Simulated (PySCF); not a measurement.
# Fe(2+): excitation energies in x2c-TZVPPall

Wanted: the excitation energy of iron, up a ladder of methods.

Method: unrestricted determinants in a Gaussian basis, no spin-orbit coupling in the energies. Code: PySCF 2.14.0.

### 1 Starting point

```
Element                                   : iron (Z = 26)
Basis                                     : x2c-TZVPPall
Hamiltonian                               : scalar relativity by spin-free X2C-1e
State 1                                   : Fe(2+): [Ar] 3d5 4p1, high-spin 7P determinant (an excited configuration)
State 2                                   : Fe(2+): [Ar] 3d5 4s1, high-spin 7S determinant (an excited configuration)
State 3                                   : Fe(2+): [Ar] 3d5 4s1, 4s spin antiparallel (an excited configuration)
Needed too, but not shown                 : Fe(2+) [Ar] 3d6 (5D)
Methods                                   : UHF, LDA, PBE, PBE0, r2SCAN, MN15, TPSSh, wB97X, HSE06, MP2
Core shells frozen in the correlated runs : valence: [Ar]; valence and next inner shell: [Ne] (for Fe(2+))
```

Outer shells as boxes (Hund's rule):

Fe2+ [Ar] 3d5 4p1
```
[Ar] core
3d [↑ ][↑ ][↑ ][↑ ][↑ ]
4p [↑ ][  ][  ]
```

Fe2+ [Ar] 3d5 4s1
```
[Ar] core
3d [↑ ][↑ ][↑ ][↑ ][↑ ]
4s [↑ ]
```

One driver process ran all states and methods and kept the integrals in memory. Each run is shown as a PySCF script that sums up its settings (the driver passes frozen orbitals as a list and adds second-order terms of double hybrids); the logs are those of the runs themselves. The driver starts from symmetry-adapted Hartree-Fock orbitals, holds the occupation by maximum overlap and uses a logarithmic radial grid for functionals, so a plain start would take other cycles.

The integrals over 64 functions and the set-up took 0.37 s of CPU time.

### 2 Fe(2+) [Ar] 3d5 4p1: the ladder of methods

#### UHF

input.py reads:

```python
from pyscf import gto, scf, dft, mp, cc
import basis_set_exchange as bse
mol = gto.M(atom="Fe 0 0 0", charge=2, spin=6, symmetry="D2h",
            basis=gto.basis.parse(bse.get_basis("x2c-TZVPPall", elements=["Fe"], fmt="nwchem")),
            nucmod="G")
mf = scf.UHF(mol).sfx2c1e()
mf.irrep_nelec = {'Ag': (5, 3), 'B1g': (1, 0), 'B2g': (1, 0), 'B3g': (1, 0), 'B1u': (2, 2), 'B2u': (3, 2), 'B3u': (2, 2)}
mf.kernel()
```

Log:

```text
damping factor = 0
level_shift factor = 0
DIIS = <class 'pyscf.scf.diis.CDIIS'>
diis_start_cycle = 1
diis_space = 10
diis_damp = 0
SCF conv_tol = 1e-09
SCF conv_tol_grad = None
number electrons alpha = 15  beta = 9
cycle= 1 E= -1270.22758199457  delta_E= -0.000322  |g|= 0.0045  |ddm|= 0.0177
cycle= 2 E= -1270.22759680559  delta_E= -1.48e-05  |g|= 0.0014  |ddm|= 0.00473
cycle= 3 E= -1270.22759952194  delta_E= -2.72e-06  |g|= 0.000486  |ddm|= 0.00253
cycle= 4 E= -1270.22759984166  delta_E= -3.2e-07  |g|= 0.000118  |ddm|= 0.00113
cycle= 5 E= -1270.22759984885  delta_E= -7.19e-09  |g|= 2.72e-05  |ddm|= 0.000158
cycle= 6 E= -1270.22759984907  delta_E= -2.22e-10  |g|= 2.46e-06  |ddm|= 2.25e-05
converged SCF energy = -1270.22759984907  <S^2> = 12.000941  2S+1 = 7.0002689
```

It used 2.3 s of CPU time after the integrals (shared host).

Orbital energies by shell (radii are means over both spins):

```tsv
shell	electrons	mean orbital energy (eV)	spread (eV)	rms radius (bohr)
1s α	1	-7202.4	0	0.0675
1s β	1	-7202.2	0	0.0675
2s α	1	-912.58	0	0.288
2s β	1	-908.05	0	0.288
2p α	3	-778.36	0.099	0.260
2p β	3	-773.78	0.131	0.260
3s α	1	-148.69	0	0.864
3s β	1	-135.90	0	0.864
3p α	3	-109.19	0.096	0.920
3p β	3	-93.715	0.460	0.920
3d α	5	-45.936	0.255	1.09
4p α	1	-19.900	0	3.08
```

⟨S²⟩ = 12.001, ⟨L²⟩ = 2.00.

Spin-orbit constants on these orbitals (cm⁻¹; bare nucleus, screened nucleus, mean field): 3d 851.0, 523.7, 472.3; 4p 649.7, 599.7, 569.9. To first order in LS coupling the lowest level has J = 2 and lies 0.0471 eV below the centre of the term.

#### LDA

Changes to input.py:

```diff
@@ -5,3 +5,3 @@
             nucmod="G")
-mf = scf.UHF(mol).sfx2c1e()
+mf = dft.UKS(mol, xc="LDA,VWN").sfx2c1e()
 mf.irrep_nelec = {'Ag': (5, 3), 'B1g': (1, 0), 'B2g': (1, 0), 'B3g': (1, 0), 'B1u': (2, 2), 'B2u': (3, 2), 'B3u': (2, 2)}
```

Log:

```text
damping factor = 0
level_shift factor = 0
DIIS = <class 'pyscf.scf.diis.CDIIS'>
diis_start_cycle = 1
diis_space = 10
diis_damp = 0
SCF conv_tol = 1e-09
SCF conv_tol_grad = None
number electrons alpha = 15  beta = 9
XC functionals = LDA,VWN
    P. A. M. Dirac.,  Math. Proc. Cambridge Philos. Soc. 26, 376 (1930)
    F. Bloch.,  Z. Phys. 57, 545 (1929)
    S. H. Vosko, L. Wilk, and M. Nusair.,  Can. J. Phys. 58, 1200 (1980)
cycle= 1 E= -1268.75053374063  delta_E= -0.0123  |g|= 0.0744  |ddm|= 0.179
cycle= 2 E= -1268.75036193513  delta_E= 0.000172  |g|= 0.0797  |ddm|= 0.0639
cycle= 3 E= -1268.75148496443  delta_E= -0.00112  |g|= 0.00107  |ddm|= 0.0308
cycle= 4 E= -1268.75148515371  delta_E= -1.89e-07  |g|= 8.53e-05  |ddm|= 0.000562
cycle= 5 E= -1268.7514851551  delta_E= -1.4e-09  |g|= 4.68e-06  |ddm|= 6.57e-05
cycle= 6 E= -1268.75148515511  delta_E= -4.09e-12  |g|= 3.59e-07  |ddm|= 2.4e-06
converged SCF energy = -1268.75148515511  <S^2> = 12.000312  2S+1 = 7.0000892
```

It used 0.61 s of CPU time after the integrals (shared host).

#### PBE

Changes to input.py:

```diff
@@ -5,3 +5,3 @@
             nucmod="G")
-mf = dft.UKS(mol, xc="LDA,VWN").sfx2c1e()
+mf = dft.UKS(mol, xc="PBE").sfx2c1e()
 mf.irrep_nelec = {'Ag': (5, 3), 'B1g': (1, 0), 'B2g': (1, 0), 'B3g': (1, 0), 'B1u': (2, 2), 'B2u': (3, 2), 'B3u': (2, 2)}
```

Log:

```text
damping factor = 0
level_shift factor = 0
DIIS = <class 'pyscf.scf.diis.CDIIS'>
diis_start_cycle = 1
diis_space = 10
diis_damp = 0
SCF conv_tol = 1e-09
SCF conv_tol_grad = None
number electrons alpha = 15  beta = 9
XC functionals = PBE
    J. P. Perdew, K. Burke, and M. Ernzerhof.,  Phys. Rev. Lett. 77, 3865 (1996)
    J. P. Perdew, K. Burke, and M. Ernzerhof.,  Phys. Rev. Lett. 78, 1396 (1997)
    J. P. Perdew, K. Burke, and M. Ernzerhof.,  Phys. Rev. Lett. 77, 3865 (1996)
    J. P. Perdew, K. Burke, and M. Ernzerhof.,  Phys. Rev. Lett. 78, 1396 (1997)
cycle= 1 E= -1271.0818400777  delta_E= -0.00921  |g|= 0.0548  |ddm|= 0.152
cycle= 2 E= -1271.08178350364  delta_E= 5.66e-05  |g|= 0.058  |ddm|= 0.0507
cycle= 3 E= -1271.08239044235  delta_E= -0.000607  |g|= 0.000644  |ddm|= 0.0225
cycle= 4 E= -1271.0823905096  delta_E= -6.73e-08  |g|= 0.00012  |ddm|= 0.000371
cycle= 5 E= -1271.08239051251  delta_E= -2.91e-09  |g|= 2.74e-06  |ddm|= 7.51e-05
cycle= 6 E= -1271.08239051251  delta_E= -1.14e-12  |g|= 6.43e-07  |ddm|= 1.06e-06
converged SCF energy = -1271.08239051251  <S^2> = 12.000286  2S+1 = 7.0000817
```

CPU time 0.99 s on a shared host, the integrals not counted.

#### PBE0

Changes to input.py:

```diff
@@ -5,3 +5,3 @@
             nucmod="G")
-mf = dft.UKS(mol, xc="PBE").sfx2c1e()
+mf = dft.UKS(mol, xc="PBE0").sfx2c1e()
 mf.irrep_nelec = {'Ag': (5, 3), 'B1g': (1, 0), 'B2g': (1, 0), 'B3g': (1, 0), 'B1u': (2, 2), 'B2u': (3, 2), 'B3u': (2, 2)}
```

Log:

```text
damping factor = 0
level_shift factor = 0
DIIS = <class 'pyscf.scf.diis.CDIIS'>
diis_start_cycle = 1
diis_space = 10
diis_damp = 0
SCF conv_tol = 1e-09
SCF conv_tol_grad = None
number electrons alpha = 15  beta = 9
XC functionals = PBE0
    C. Adamo and V. Barone.,  J. Chem. Phys. 110, 6158 (1999)
    M. Ernzerhof and G. E. Scuseria.,  J. Chem. Phys. 110, 5029 (1999)
cycle= 1 E= -1271.12537067424  delta_E= -0.00508  |g|= 0.0246  |ddm|= 0.105
cycle= 2 E= -1271.12546012935  delta_E= -8.95e-05  |g|= 0.018  |ddm|= 0.0306
cycle= 3 E= -1271.1255183128  delta_E= -5.82e-05  |g|= 0.00178  |ddm|= 0.00742
cycle= 4 E= -1271.12551919978  delta_E= -8.87e-07  |g|= 4.69e-05  |ddm|= 0.00257
cycle= 5 E= -1271.12551920056  delta_E= -7.83e-10  |g|= 4.07e-06  |ddm|= 7.52e-05
converged SCF energy = -1271.12551920056  <S^2> = 12.000386  2S+1 = 7.0001104
```

CPU time 0.93 s on a shared host, the integrals not counted.

#### r2SCAN

Changes to input.py:

```diff
@@ -5,3 +5,3 @@
             nucmod="G")
-mf = dft.UKS(mol, xc="PBE0").sfx2c1e()
+mf = dft.UKS(mol, xc="R2SCAN").sfx2c1e()
 mf.irrep_nelec = {'Ag': (5, 3), 'B1g': (1, 0), 'B2g': (1, 0), 'B3g': (1, 0), 'B1u': (2, 2), 'B2u': (3, 2), 'B3u': (2, 2)}
```

Log:

```text
damping factor = 0
level_shift factor = 0
DIIS = <class 'pyscf.scf.diis.CDIIS'>
diis_start_cycle = 1
diis_space = 10
diis_damp = 0
SCF conv_tol = 1e-09
SCF conv_tol_grad = None
number electrons alpha = 15  beta = 9
XC functionals = R2SCAN
    J. W. Furness, A. D. Kaplan, J. Ning, J. P. Perdew, and J. Sun.,  J. Phys. Chem. Lett. 11, 8208-8215 (2020)
    J. W. Furness, A. D. Kaplan, J. Ning, J. P. Perdew, and J. Sun.,  J. Phys. Chem. Lett. 11, 9248-9248 (2020)
    J. W. Furness, A. D. Kaplan, J. Ning, J. P. Perdew, and J. Sun.,  J. Phys. Chem. Lett. 11, 8208-8215 (2020)
    J. W. Furness, A. D. Kaplan, J. Ning, J. P. Perdew, and J. Sun.,  J. Phys. Chem. Lett. 11, 9248-9248 (2020)
cycle= 1 E= -1271.3168211936  delta_E= -0.00586  |g|= 0.0307  |ddm|= 0.121
cycle= 2 E= -1271.31689803062  delta_E= -7.68e-05  |g|= 0.0273  |ddm|= 0.0377
cycle= 3 E= -1271.3170346595  delta_E= -0.000137  |g|= 0.00148  |ddm|= 0.0109
cycle= 4 E= -1271.31703538663  delta_E= -7.27e-07  |g|= 7.8e-05  |ddm|= 0.00268
cycle= 5 E= -1271.31703538873  delta_E= -2.1e-09  |g|= 4.35e-06  |ddm|= 0.000163
cycle= 6 E= -1271.31703538873  delta_E= -4.09e-12  |g|= 2.05e-07  |ddm|= 6.4e-06
converged SCF energy = -1271.31703538873  <S^2> = 12.000525  2S+1 = 7.0001501
```

CPU time 2.2 s on a shared host, the integrals not counted.

#### MN15

Changes to input.py:

```diff
@@ -5,3 +5,3 @@
             nucmod="G")
-mf = dft.UKS(mol, xc="R2SCAN").sfx2c1e()
+mf = dft.UKS(mol, xc="MN15").sfx2c1e()
 mf.irrep_nelec = {'Ag': (5, 3), 'B1g': (1, 0), 'B2g': (1, 0), 'B3g': (1, 0), 'B1u': (2, 2), 'B2u': (3, 2), 'B3u': (2, 2)}
```

Log:

```text
damping factor = 0
level_shift factor = 0
DIIS = <class 'pyscf.scf.diis.CDIIS'>
diis_start_cycle = 1
diis_space = 10
diis_damp = 0
SCF conv_tol = 1e-09
SCF conv_tol_grad = None
number electrons alpha = 15  beta = 9
XC functionals = MN15
    H. S. Yu, X. He, S. L. Li, and D. G. Truhlar.,  Chem. Sci. 7, 5032-5051 (2016)
    H. S. Yu, X. He, S. L. Li, and D. G. Truhlar.,  Chem. Sci. 7, 5032-5051 (2016)
cycle= 1 E= -1272.00167367266  delta_E= -0.0225  |g|= 0.0283  |ddm|= 0.217
cycle= 2 E= -1272.00184919336  delta_E= -0.000176  |g|= 0.0166  |ddm|= 0.0331
cycle= 3 E= -1272.00189607593  delta_E= -4.69e-05  |g|= 0.00414  |ddm|= 0.00782
cycle= 4 E= -1272.0018996502  delta_E= -3.57e-06  |g|= 0.00015  |ddm|= 0.00344
cycle= 5 E= -1272.0018996787  delta_E= -2.85e-08  |g|= 2.58e-05  |ddm|= 0.000458
cycle= 6 E= -1272.00189967949  delta_E= -7.83e-10  |g|= 4.25e-06  |ddm|= 6.51e-05
converged SCF energy = -1272.00189967949  <S^2> = 12.000398  2S+1 = 7.0001138
```

It used 2.3 s of CPU time after the integrals (shared host).

#### TPSSh

Changes to input.py:

```diff
@@ -5,3 +5,3 @@
             nucmod="G")
-mf = dft.UKS(mol, xc="MN15").sfx2c1e()
+mf = dft.UKS(mol, xc="TPSSH").sfx2c1e()
 mf.irrep_nelec = {'Ag': (5, 3), 'B1g': (1, 0), 'B2g': (1, 0), 'B3g': (1, 0), 'B1u': (2, 2), 'B2u': (3, 2), 'B3u': (2, 2)}
```

Log:

```text
damping factor = 0
level_shift factor = 0
DIIS = <class 'pyscf.scf.diis.CDIIS'>
diis_start_cycle = 1
diis_space = 10
diis_damp = 0
SCF conv_tol = 1e-09
SCF conv_tol_grad = None
number electrons alpha = 15  beta = 9
XC functionals = TPSSH
    V. N. Staroverov, G. E. Scuseria, J. Tao, and J. P. Perdew.,  J. Chem. Phys. 119, 12129 (2003)
cycle= 1 E= -1271.3454437438  delta_E= -0.00625  |g|= 0.0404  |ddm|= 0.121
cycle= 2 E= -1271.34552645533  delta_E= -8.27e-05  |g|= 0.0365  |ddm|= 0.0427
cycle= 3 E= -1271.34576486036  delta_E= -0.000238  |g|= 0.00144  |ddm|= 0.0143
cycle= 4 E= -1271.34576539513  delta_E= -5.35e-07  |g|= 8.05e-05  |ddm|= 0.00197
cycle= 5 E= -1271.3457653964  delta_E= -1.27e-09  |g|= 2.23e-06  |ddm|= 8.45e-05
cycle= 6 E= -1271.3457653964  delta_E= -1.59e-12  |g|= 1.79e-07  |ddm|= 1.77e-06
converged SCF energy = -1271.3457653964  <S^2> = 12.000351  2S+1 = 7.0001004
```

It used 2.4 s of CPU time after the integrals (shared host).

#### wB97X

Changes to input.py:

```diff
@@ -5,3 +5,3 @@
             nucmod="G")
-mf = dft.UKS(mol, xc="TPSSH").sfx2c1e()
+mf = dft.UKS(mol, xc="WB97X").sfx2c1e()
 mf.irrep_nelec = {'Ag': (5, 3), 'B1g': (1, 0), 'B2g': (1, 0), 'B3g': (1, 0), 'B1u': (2, 2), 'B2u': (3, 2), 'B3u': (2, 2)}
```

Log:

```text
damping factor = 0
level_shift factor = 0
DIIS = <class 'pyscf.scf.diis.CDIIS'>
diis_start_cycle = 1
diis_space = 10
diis_damp = 0
SCF conv_tol = 1e-09
SCF conv_tol_grad = None
number electrons alpha = 15  beta = 9
XC functionals = WB97X
    J.-D. Chai and M. Head-Gordon.,  J. Chem. Phys. 128, 084106 (2008)
cycle= 1 E= -1271.34925735036  delta_E= -0.00483  |g|= 0.0182  |ddm|= 0.0836
cycle= 2 E= -1271.34945985934  delta_E= -0.000203  |g|= 0.00641  |ddm|= 0.0294
cycle= 3 E= -1271.3494832584  delta_E= -2.34e-05  |g|= 0.00345  |ddm|= 0.01
cycle= 4 E= -1271.34948900843  delta_E= -5.75e-06  |g|= 0.000414  |ddm|= 0.00676
cycle= 5 E= -1271.34948918183  delta_E= -1.73e-07  |g|= 0.000236  |ddm|= 0.00141
cycle= 6 E= -1271.34948919361  delta_E= -1.18e-08  |g|= 3.46e-05  |ddm|= 0.000178
cycle= 7 E= -1271.34948919532  delta_E= -1.71e-09  |g|= 7.9e-06  |ddm|= 0.0001
cycle= 8 E= -1271.34948919542  delta_E= -9.94e-11  |g|= 2.03e-06  |ddm|= 2.22e-05
converged SCF energy = -1271.34948919542  <S^2> = 12.000545  2S+1 = 7.0001557
```

CPU time 1.8 s on a shared host, the integrals not counted.

#### HSE06

Changes to input.py:

```diff
@@ -5,3 +5,3 @@
             nucmod="G")
-mf = dft.UKS(mol, xc="WB97X").sfx2c1e()
+mf = dft.UKS(mol, xc="HSE06").sfx2c1e()
 mf.irrep_nelec = {'Ag': (5, 3), 'B1g': (1, 0), 'B2g': (1, 0), 'B3g': (1, 0), 'B1u': (2, 2), 'B2u': (3, 2), 'B3u': (2, 2)}
```

Log:

```text
damping factor = 0
level_shift factor = 0
DIIS = <class 'pyscf.scf.diis.CDIIS'>
diis_start_cycle = 1
diis_space = 10
diis_damp = 0
SCF conv_tol = 1e-09
SCF conv_tol_grad = None
number electrons alpha = 15  beta = 9
XC functionals = HSE06
    J. Heyd, G. E. Scuseria, and M. Ernzerhof.,  J. Chem. Phys. 118, 8207 (2003)
    J. Heyd, G. E. Scuseria, and M. Ernzerhof.,  J. Chem. Phys. 124, 219906 (2006)
    A. V. Krukau, O. A. Vydrov, A. F. Izmaylov, and G. E. Scuseria.,  J. Chem. Phys. 125, 224106 (2006)
cycle= 1 E= -1271.14196830405  delta_E= -0.00529  |g|= 0.0313  |ddm|= 0.111
cycle= 2 E= -1271.14204330071  delta_E= -7.5e-05  |g|= 0.0253  |ddm|= 0.0321
cycle= 3 E= -1271.1421566816  delta_E= -0.000113  |g|= 0.00146  |ddm|= 0.0101
cycle= 4 E= -1271.14215713708  delta_E= -4.55e-07  |g|= 4.14e-05  |ddm|= 0.00148
cycle= 5 E= -1271.14215713734  delta_E= -2.53e-10  |g|= 3.84e-06  |ddm|= 2.39e-05
converged SCF energy = -1271.14215713734  <S^2> = 12.000379  2S+1 = 7.0001084
```

CPU time 1.6 s on a shared host, the integrals not counted.

### 3 Fe(2+) [Ar] 3d5 4p1, continued

#### MP2 (valence)

Changes to input.py since step 2:

```diff
@@ -5,4 +5,5 @@
             nucmod="G")
-mf = dft.UKS(mol, xc="HSE06").sfx2c1e()
+mf = scf.UHF(mol).sfx2c1e()
 mf.irrep_nelec = {'Ag': (5, 3), 'B1g': (1, 0), 'B2g': (1, 0), 'B3g': (1, 0), 'B1u': (2, 2), 'B2u': (3, 2), 'B3u': (2, 2)}
 mf.kernel()
+mp.UMP2(mf, frozen=9).kernel()
```

No log was kept for this step.

CPU time 0.04 s on a shared host, the integrals not counted.

With 6 electrons correlated, the MP2 correlation energy is -0.07518 hartree (-0.07518 same spin, 0.00000 opposite spin); the SCS form gives -0.02506. Largest pairs of shells: 3d-3d -0.0648, 3d-4p -0.0104, 4p-4p 0.0000.

#### MP2 (valence and next inner shell)

Changes to input.py:

```diff
@@ -8,2 +8,2 @@
 mf.kernel()
-mp.UMP2(mf, frozen=9).kernel()
+mp.UMP2(mf, frozen=5).kernel()
```

No log was kept for this step.

It used 0.14 s of CPU time after the integrals (shared host).

With 14 electrons correlated, the MP2 correlation energy is -0.38543 hartree (-0.14496 same spin, -0.24047 opposite spin); the SCS form gives -0.33689. Largest pairs of shells: 3p-3d -0.1665, 3p-3p -0.0722, 3d-3d -0.0648, 3s-3p -0.0303, 3s-3d -0.0278.

Radial density 4πr²ρ of Fe(2+) at UHF:

```tsv
r (bohr)	density	spin density
0.00101	0.209	0.000
0.00170	0.529	0.000
0.00286	1.33	0.000
0.00481	3.21	0.000
0.00809	7.27	0.000
0.0136	14.8	0.000
0.0229	25.0	0.001
0.0385	31.4	0.005
0.0647	27.0	0.019
0.109	25.8	0.079
0.183	35.0	0.363
0.308	20.8	1.661
0.518	14.0	4.402
0.871	14.2	4.597
1.47	3.33	1.745
2.47	0.605	0.579
4.15	0.142	0.142
6.98	0.00301	0.003
```

[end of part 1 of 3]
